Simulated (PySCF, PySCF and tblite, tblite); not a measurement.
# C₅H₁₃BO: a scan of pyramidal angle, part 2 of 4

PySCF and tblite. Atoms count from 0. The steps go on from the part before.

## 9. Shieldings, coordinate held at 23.9: PBE0/pcSseg-1

Job settings and geometry (Å):

```
{"job": {"kind": "nmr", "xc": "PBE0", "basis": "pcSseg-1", "every": 1, "grid": 0, "pop": false}, "charge": 0, "multiplicity": 1}
B     -2.433758    -0.442079     0.862024
O     -0.969109    -0.245179     0.204153
C     -0.862704     0.021122    -1.179130
C      0.641891     0.152247    -1.425733
C      1.224181     0.545032    -0.050098
C      2.280089    -0.449593     0.421221
C     -0.007894     0.547637     0.871181
H     -2.983190     0.618605     0.811648
H     -2.938419    -1.271182     0.178650
H     -2.199926    -0.804182     1.967850
H     -1.393480     0.951274    -1.427657
H     -1.330907    -0.805293    -1.713371
H      0.856038     0.894665    -2.191473
H      1.059713    -0.801143    -1.747988
H      1.666329     1.543431    -0.085181
H      2.671773    -0.157320     1.392909
H      1.849863    -1.445047     0.506797
H      3.107166    -0.485905    -0.284525
H      0.175927     0.094470     1.845522
H     -0.396674     1.564787     1.020836
```

Log:

```text
final grid: 15664 points
cycle   1  E = -297.8927910136  dE =  7.456e-01  |g| = 4.433e-01  |ddm| = 3.712e+00
cycle   2  E = -297.8954316906  dE = -2.641e-03  |g| = 4.709e-01  |ddm| = 8.165e-01
cycle   3  E = -297.9445694305  dE = -4.914e-02  |g| = 9.111e-02  |ddm| = 4.072e-01
cycle   4  E = -297.9459170855  dE = -1.348e-03  |g| = 2.922e-02  |ddm| = 6.807e-02
cycle   5  E = -297.9460811482  dE = -1.641e-04  |g| = 6.552e-03  |ddm| = 2.216e-02
cycle   6  E = -297.9460905400  dE = -9.392e-06  |g| = 1.801e-03  |ddm| = 7.133e-03
cycle   7  E = -297.9460914038  dE = -8.639e-07  |g| = 2.530e-04  |ddm| = 1.879e-03
cycle   8  E = -297.9460914178  dE = -1.393e-08  |g| = 9.454e-05  |ddm| = 2.809e-04
cycle   9  E = -297.9460914199  dE = -2.104e-09  |g| = 1.585e-05  |ddm| = 8.752e-05
cycle  10  E = -297.9460914199  dE = -5.980e-11  |g| = 3.842e-06  |ddm| = 2.064e-05
converged SCF energy = -297.9460914199

GIAO shielding tensors (ppm)
atom      isotropic    diamagn.    paramagn.     s11        s22        s33       span
  0 B      106.334     187.488     -81.153     80.640     82.053    156.309     75.669
  1 O      283.933     402.877    -118.944    186.681    322.023    343.095    156.414
  2 C      109.780     246.637    -136.858     59.781     99.018    170.540    110.759
  3 C      150.802     250.638     -99.835    122.432    154.458    175.516     53.084
  4 C      151.382     250.569     -99.188    125.038    163.108    165.998     40.959
  5 C      162.023     246.627     -84.604    143.285    159.048    183.738     40.453
  6 C      103.900     247.871    -143.971     60.654     96.752    154.295     93.641
  7 H       28.894      30.102      -1.208     25.451     26.373     34.857      9.406
  8 H       28.733      30.303      -1.570     25.504     25.899     34.797      9.293
  9 H       28.781      30.411      -1.630     25.518     25.920     34.905      9.387
 10 H       28.098      30.420      -2.321     22.858     27.805     33.633     10.775
 11 H       27.339      30.018      -2.679     22.724     26.620     32.672      9.949
 12 H       29.523      30.602      -1.079     25.407     26.991     36.172     10.765
 13 H       30.082      31.783      -1.701     25.540     29.184     35.520      9.980
 14 H       29.368      32.123      -2.755     25.493     27.029     35.581     10.089
 15 H       30.517      29.151       1.366     25.865     27.728     37.957     12.091
 16 H       30.529      30.581      -0.052     26.497     29.730     35.360      8.863
 17 H       30.564      28.873       1.691     25.856     28.219     37.617     11.761
 18 H       27.903      31.852      -3.950     23.414     28.136     32.158      8.744
 19 H       27.929      31.431      -3.503     23.121     27.992     32.673      9.552
```

It took 14 s on 1 thread of Intel Xeon Platinum 8259CL at 2.50GHz, shared host; peak memory 0.92 GiB.

Key values: HOMO -7.56 eV, LUMO 0.80 eV; dipole 5.79 D.

The input is unsound on purpose (integration grid far too coarse), so these values are not to be used.

## 10. Shieldings, coordinate held at -32.2: PBE0/pcSseg-1

Job settings and geometry (Å):

```
{"job": {"kind": "nmr", "xc": "PBE0", "basis": "pcSseg-1", "every": 1, "grid": 0, "pop": false}, "charge": 0, "multiplicity": 1}
B     -2.033724    -0.770218     0.749983
O     -1.250269     0.590840     0.234421
C     -0.991799     0.612291    -1.165541
C      0.373866    -0.038912    -1.332895
C      1.133917     0.476053    -0.103077
C      2.120412    -0.539181     0.456896
C      0.000743     0.815064     0.888848
H     -3.040954    -0.771040     0.121771
H     -1.327009    -1.703519     0.526565
H     -2.201392    -0.565824     1.907567
H     -0.968491     1.660606    -1.493378
H     -1.799303     0.087238    -1.670737
H      0.851458     0.231011    -2.272113
H      0.271174    -1.122560    -1.282780
H      1.674852     1.391032    -0.363580
H      2.617474    -0.141065     1.338331
H      1.604093    -1.454800     0.733995
H      2.878103    -0.776936    -0.286179
H      0.030510     0.185321     1.776880
H      0.038257     1.867203     1.194501
```

Log:

```text
final grid: 15664 points
cycle   1  E = -297.8900082044  dE =  7.273e-01  |g| = 4.444e-01  |ddm| = 3.698e+00
cycle   2  E = -297.8936433552  dE = -3.635e-03  |g| = 4.645e-01  |ddm| = 8.096e-01
cycle   3  E = -297.9419325643  dE = -4.829e-02  |g| = 8.588e-02  |ddm| = 4.030e-01
cycle   4  E = -297.9430809676  dE = -1.148e-03  |g| = 3.167e-02  |ddm| = 6.336e-02
cycle   5  E = -297.9432696853  dE = -1.887e-04  |g| = 7.036e-03  |ddm| = 2.525e-02
cycle   6  E = -297.9432798891  dE = -1.020e-05  |g| = 1.938e-03  |ddm| = 7.925e-03
cycle   7  E = -297.9432808869  dE = -9.977e-07  |g| = 2.979e-04  |ddm| = 2.033e-03
cycle   8  E = -297.9432809065  dE = -1.968e-08  |g| = 9.225e-05  |ddm| = 3.600e-04
cycle   9  E = -297.9432809086  dE = -2.086e-09  |g| = 2.008e-05  |ddm| = 9.731e-05
cycle  10  E = -297.9432809087  dE = -9.391e-11  |g| = 4.976e-06  |ddm| = 2.623e-05
converged SCF energy = -297.9432809087

GIAO shielding tensors (ppm)
atom      isotropic    diamagn.    paramagn.     s11        s22        s33       span
  0 B       98.635     190.782     -92.147     60.950     81.794    153.162     92.212
  1 O      284.126     398.381    -114.255    184.497    328.065    339.816    155.319
  2 C      107.364     247.775    -140.412     58.559     98.382    165.151    106.592
  3 C      150.895     250.407     -99.512    123.981    151.427    177.276     53.295
  4 C      149.787     251.845    -102.058    123.407    161.288    164.666     41.259
  5 C      164.808     245.952     -81.144    150.324    159.561    184.540     34.216
  6 C      102.569     247.644    -145.074     55.539     91.682    160.487    104.948
  7 H       28.651      30.802      -2.152     25.549     25.859     34.544      8.995
  8 H       28.505      32.091      -3.587     24.167     25.855     35.492     11.325
  9 H       28.552      30.842      -2.290     25.232     26.093     34.331      9.099
 10 H       27.875      30.188      -2.313     22.703     26.467     34.455     11.752
 11 H       27.276      30.058      -2.782     22.870     26.341     32.617      9.748
 12 H       29.878      31.074      -1.196     25.846     27.202     36.585     10.740
 13 H       29.433      32.026      -2.593     26.171     28.170     33.960      7.789
 14 H       29.421      32.622      -3.201     25.821     26.957     35.486      9.665
 15 H       30.395      28.956       1.438     25.850     27.669     37.665     11.814
 16 H       30.468      30.078       0.391     26.253     29.631     35.521      9.268
 17 H       30.356      28.793       1.562     25.602     27.936     37.528     11.926
 18 H       27.772      31.805      -4.033     23.189     28.773     31.355      8.166
 19 H       27.455      30.665      -3.210     22.638     27.073     32.655     10.017
```

It took 14 s on 1 thread of Intel Xeon Platinum 8259CL at 2.50GHz, shared host; peak memory 0.92 GiB.

This run: HOMO -7.71 eV, LUMO 0.88 eV; dipole 5.25 D.

The input is unsound on purpose (integration grid far too coarse), so these values are not to be used.

## 11. Shieldings, coordinate held at -11.9: PBE0/pcSseg-1

Job settings and geometry (Å):

```
{"job": {"kind": "nmr", "xc": "PBE0", "basis": "pcSseg-1", "every": 1, "grid": 0, "pop": false}, "charge": 0, "multiplicity": 1}
B     -2.306498    -0.687080     0.822626
O     -1.157885     0.274257     0.152930
C     -0.914380     0.371357    -1.233553
C      0.554475    -0.019118    -1.383690
C      1.194898     0.522188    -0.092412
C      2.214987    -0.440911     0.501824
C     -0.016616     0.744284     0.842151
H     -3.225992     0.037339     1.024668
H     -2.524355    -1.523860     0.007128
H     -1.806029    -1.111067     1.813140
H     -1.083845     1.406569    -1.563504
H     -1.605566    -0.292331    -1.750608
H      1.004303     0.395523    -2.282966
H      0.643601    -1.105258    -1.414577
H      1.684695     1.479411    -0.291026
H      2.638214    -0.029652     1.415497
H      1.744194    -1.393203     0.735152
H      3.025360    -0.615834    -0.202410
H      0.064493     0.185586     1.775652
H     -0.147137     1.809629     1.075562
```

Log:

```text
final grid: 15664 points
cycle   1  E = -297.8871726430  dE =  7.307e-01  |g| = 4.475e-01  |ddm| = 3.696e+00
cycle   2  E = -297.8874701097  dE = -2.975e-04  |g| = 4.871e-01  |ddm| = 8.080e-01
cycle   3  E = -297.9393429129  dE = -5.187e-02  |g| = 8.614e-02  |ddm| = 4.098e-01
cycle   4  E = -297.9405259416  dE = -1.183e-03  |g| = 2.957e-02  |ddm| = 6.288e-02
cycle   5  E = -297.9406954808  dE = -1.695e-04  |g| = 6.779e-03  |ddm| = 2.357e-02
cycle   6  E = -297.9407056089  dE = -1.013e-05  |g| = 1.706e-03  |ddm| = 7.456e-03
cycle   7  E = -297.9407063899  dE = -7.810e-07  |g| = 2.893e-04  |ddm| = 1.857e-03
cycle   8  E = -297.9407064083  dE = -1.838e-08  |g| = 9.180e-05  |ddm| = 3.218e-04
cycle   9  E = -297.9407064103  dE = -2.045e-09  |g| = 1.777e-05  |ddm| = 9.260e-05
cycle  10  E = -297.9407064104  dE = -7.412e-11  |g| = 4.435e-06  |ddm| = 2.357e-05
converged SCF energy = -297.9407064104

GIAO shielding tensors (ppm)
atom      isotropic    diamagn.    paramagn.     s11        s22        s33       span
  0 B       98.976     188.032     -89.056     63.840     76.623    156.463     92.624
  1 O      296.909     403.285    -106.376    190.285    340.946    359.497    169.212
  2 C      108.739     246.434    -137.695     60.969     96.691    168.557    107.588
  3 C      150.007     250.433    -100.426    124.356    153.002    172.664     48.308
  4 C      150.391     252.060    -101.669    123.710    162.447    165.016     41.306
  5 C      163.782     246.332     -82.551    152.699    155.033    183.614     30.916
  6 C      103.118     246.801    -143.683     56.356     94.109    158.890    102.534
  7 H       28.150      29.993      -1.844     24.648     25.636     34.166      9.518
  8 H       28.473      30.881      -2.408     24.498     25.959     34.962     10.464
  9 H       28.628      30.922      -2.294     24.919     25.932     35.031     10.112
 10 H       27.898      30.027      -2.129     22.725     26.706     34.263     11.538
 11 H       27.325      29.765      -2.440     22.857     26.615     32.504      9.647
 12 H       29.761      30.795      -1.035     25.699     27.056     36.528     10.829
 13 H       30.040      32.194      -2.154     25.796     29.230     35.095      9.299
 14 H       29.430      32.518      -3.088     25.871     26.918     35.501      9.630
 15 H       30.404      29.076       1.328     25.834     27.669     37.710     11.875
 16 H       30.624      30.439       0.185     26.614     29.598     35.661      9.047
 17 H       30.421      28.834       1.588     25.644     28.034     37.587     11.943
 18 H       27.839      31.759      -3.920     23.348     28.713     31.455      8.107
 19 H       27.504      30.792      -3.288     22.636     27.247     32.629      9.993
```

It took 15 s on 1 thread of Intel Xeon Platinum 8259CL at 2.50GHz, shared host; peak memory 0.92 GiB.

This run: HOMO -7.35 eV, LUMO 0.83 eV; dipole 5.70 D.

The input is unsound on purpose (integration grid far too coarse), so these values are not to be used.

## 12. Shieldings, coordinate held at 12.4: PBE0/pcSseg-1

Job settings and geometry (Å):

```
{"job": {"kind": "nmr", "xc": "PBE0", "basis": "pcSseg-1", "every": 1, "grid": 0, "pop": false}, "charge": 0, "multiplicity": 1}
B     -2.409292    -0.535218     0.879235
O     -1.029449    -0.065348     0.174794
C     -0.877124     0.139314    -1.210882
C      0.637389     0.116150    -1.429105
C      1.226526     0.544543    -0.067841
C      2.246676    -0.462329     0.452264
C     -0.007815     0.632978     0.850044
H     -3.121080     0.421269     0.933676
H     -2.813155    -1.389756     0.160271
H     -2.057847    -0.926957     1.943771
H     -1.306757     1.108613    -1.506150
H     -1.412747    -0.656952    -1.727335
H      0.935315     0.781916    -2.236071
H      0.968781    -0.892121    -1.676261
H      1.702081     1.525240    -0.145149
H      2.641282    -0.141497     1.413652
H      1.783937    -1.438835     0.576953
H      3.076397    -0.555090    -0.244970
H      0.137625     0.150979     1.817491
H     -0.307951     1.677993     1.016820
```

Log:

```text
final grid: 15664 points
cycle   1  E = -297.8900528920  dE =  7.454e-01  |g| = 4.461e-01  |ddm| = 3.708e+00
cycle   2  E = -297.8909045242  dE = -8.516e-04  |g| = 4.833e-01  |ddm| = 8.239e-01
cycle   3  E = -297.9421874874  dE = -5.128e-02  |g| = 8.923e-02  |ddm| = 4.163e-01
cycle   4  E = -297.9434773477  dE = -1.290e-03  |g| = 2.904e-02  |ddm| = 6.678e-02
cycle   5  E = -297.9436408613  dE = -1.635e-04  |g| = 6.561e-03  |ddm| = 2.250e-02
cycle   6  E = -297.9436504670  dE = -9.606e-06  |g| = 1.714e-03  |ddm| = 7.170e-03
cycle   7  E = -297.9436512558  dE = -7.888e-07  |g| = 2.627e-04  |ddm| = 1.832e-03
cycle   8  E = -297.9436512710  dE = -1.515e-08  |g| = 9.395e-05  |ddm| = 2.909e-04
cycle   9  E = -297.9436512731  dE = -2.103e-09  |g| = 1.572e-05  |ddm| = 8.920e-05
cycle  10  E = -297.9436512731  dE = -5.991e-11  |g| = 4.009e-06  |ddm| = 2.132e-05
converged SCF energy = -297.9436512731

GIAO shielding tensors (ppm)
atom      isotropic    diamagn.    paramagn.     s11        s22        s33       span
  0 B      105.489     187.208     -81.719     78.416     81.621    156.431     78.015
  1 O      290.684     404.438    -113.755    184.066    336.193    351.792    167.726
  2 C      110.578     246.145    -135.566     61.122     99.991    170.622    109.500
  3 C      150.742     250.722     -99.980    123.075    154.286    174.865     51.790
  4 C      151.460     251.076     -99.616    124.878    163.230    166.272     41.395
  5 C      162.224     246.609     -84.385    145.548    157.772    183.353     37.805
  6 C      104.821     247.224    -142.403     60.811     98.309    155.344     94.533
  7 H       28.662      29.886      -1.224     25.371     26.089     34.525      9.154
  8 H       28.674      30.472      -1.798     25.425     25.792     34.806      9.382
  9 H       28.750      30.559      -1.809     25.482     25.808     34.960      9.478
 10 H       27.986      30.089      -2.103     22.737     27.280     33.941     11.204
 11 H       27.352      29.928      -2.576     22.761     26.714     32.582      9.821
 12 H       29.570      30.598      -1.028     25.447     27.002     36.261     10.814
 13 H       30.056      31.905      -1.849     25.553     29.201     35.414      9.861
 14 H       29.379      32.208      -2.829     25.640     26.900     35.597      9.958
 15 H       30.488      29.179       1.309     25.868     27.707     37.888     12.021
 16 H       30.550      30.623      -0.073     26.540     29.701     35.409      8.869
 17 H       30.526      28.898       1.629     25.795     28.166     37.618     11.823
 18 H       27.919      31.808      -3.890     23.436     28.347     31.973      8.536
 19 H       27.774      31.102      -3.328     22.936     27.580     32.806      9.870
```

Wall time 14 s (1 thread of Intel Xeon Platinum 8259CL at 2.50GHz, shared host); peak memory 0.92 GiB.

Key values: HOMO -7.39 eV, LUMO 0.78 eV; dipole 5.86 D.

The input is unsound on purpose (integration grid far too coarse), so these values are not to be used.

## 13. Shieldings, coordinate held at 32.4: PBE0/pcSseg-1

Job settings and geometry (Å):

```
{"job": {"kind": "nmr", "xc": "PBE0", "basis": "pcSseg-1", "every": 1, "grid": 0, "pop": false}, "charge": 0, "multiplicity": 1}
B     -2.429241    -0.381118     0.843391
O     -0.921487    -0.394778     0.222714
C     -0.854089    -0.052080    -1.152358
C      0.636316     0.169216    -1.420669
C      1.214692     0.542008    -0.038466
C      2.299070    -0.434410     0.404643
C     -0.016369     0.478738     0.879056
H     -2.835786     0.735786     0.713659
H     -3.016152    -1.180108     0.190523
H     -2.278064    -0.702690     1.976029
H     -1.434467     0.861381    -1.335103
H     -1.292426    -0.870939    -1.722644
H      0.794666     0.950370    -2.161296
H      1.100696    -0.746127    -1.786586
H      1.626510     1.553410    -0.045641
H      2.686102    -0.155201     1.381833
H      1.895543    -1.442594     0.466187
H      3.125610    -0.431099    -0.302382
H      0.194295     0.060204     1.863013
H     -0.478509     1.466379     1.001733
```

Log:

```text
final grid: 15664 points
cycle   1  E = -297.8931198184  dE =  7.414e-01  |g| = 4.392e-01  |ddm| = 3.717e+00
cycle   2  E = -297.8971876703  dE = -4.068e-03  |g| = 4.585e-01  |ddm| = 7.990e-01
cycle   3  E = -297.9440433182  dE = -4.686e-02  |g| = 9.277e-02  |ddm| = 3.950e-01
cycle   4  E = -297.9454419200  dE = -1.399e-03  |g| = 2.993e-02  |ddm| = 6.911e-02
cycle   5  E = -297.9456129266  dE = -1.710e-04  |g| = 6.598e-03  |ddm| = 2.231e-02
cycle   6  E = -297.9456222623  dE = -9.336e-06  |g| = 1.896e-03  |ddm| = 7.171e-03
cycle   7  E = -297.9456232105  dE = -9.482e-07  |g| = 2.562e-04  |ddm| = 1.935e-03
cycle   8  E = -297.9456232248  dE = -1.425e-08  |g| = 9.541e-05  |ddm| = 2.836e-04
cycle   9  E = -297.9456232269  dE = -2.131e-09  |g| = 1.672e-05  |ddm| = 8.755e-05
cycle  10  E = -297.9456232270  dE = -6.719e-11  |g| = 3.790e-06  |ddm| = 2.116e-05
converged SCF energy = -297.9456232270

GIAO shielding tensors (ppm)
atom      isotropic    diamagn.    paramagn.     s11        s22        s33       span
  0 B      103.871     187.661     -83.790     75.175     81.079    155.358     80.183
  1 O      278.478     400.980    -122.502    194.299    309.474    331.662    137.363
  2 C      107.847     247.217    -139.370     57.699     95.775    170.067    112.368
  3 C      150.812     250.567     -99.755    122.874    154.227    175.336     52.463
  4 C      151.392     250.203     -98.811    125.985    162.534    165.657     39.673
  5 C      162.163     246.660     -84.498    142.394    159.849    184.245     41.850
  6 C      101.822     248.602    -146.780     58.848     93.213    153.405     94.557
  7 H       29.039      30.408      -1.369     25.302     26.613     35.202      9.900
  8 H       28.646      30.126      -1.480     25.286     25.961     34.692      9.406
  9 H       28.679      30.249      -1.569     25.296     25.948     34.794      9.498
 10 H       28.165      30.782      -2.618     22.869     28.333     33.293     10.424
 11 H       27.280      30.001      -2.721     22.691     26.496     32.652      9.962
 12 H       29.523      30.605      -1.082     25.461     26.962     36.146     10.684
 13 H       30.133      31.696      -1.563     25.580     29.178     35.640     10.060
 14 H       29.399      32.099      -2.700     25.411     27.186     35.602     10.191
 15 H       30.546      29.156       1.391     25.879     27.756     38.004     12.125
 16 H       30.538      30.517       0.022     26.467     29.790     35.358      8.891
 17 H       30.601      28.865       1.736     25.896     28.262     37.645     11.749
 18 H       27.837      31.918      -4.081     23.360     28.004     32.146      8.787
 19 H       28.011      31.806      -3.794     23.152     28.444     32.438      9.286
```

It took 14 s on 1 thread of Intel Xeon Platinum 8259CL at 2.50GHz, shared host; peak memory 0.92 GiB.

This run: HOMO -7.75 eV, LUMO 0.84 eV; dipole 5.60 D.

The input is unsound on purpose (integration grid far too coarse), so these values are not to be used.

(Part 2 of 4 ends here.)
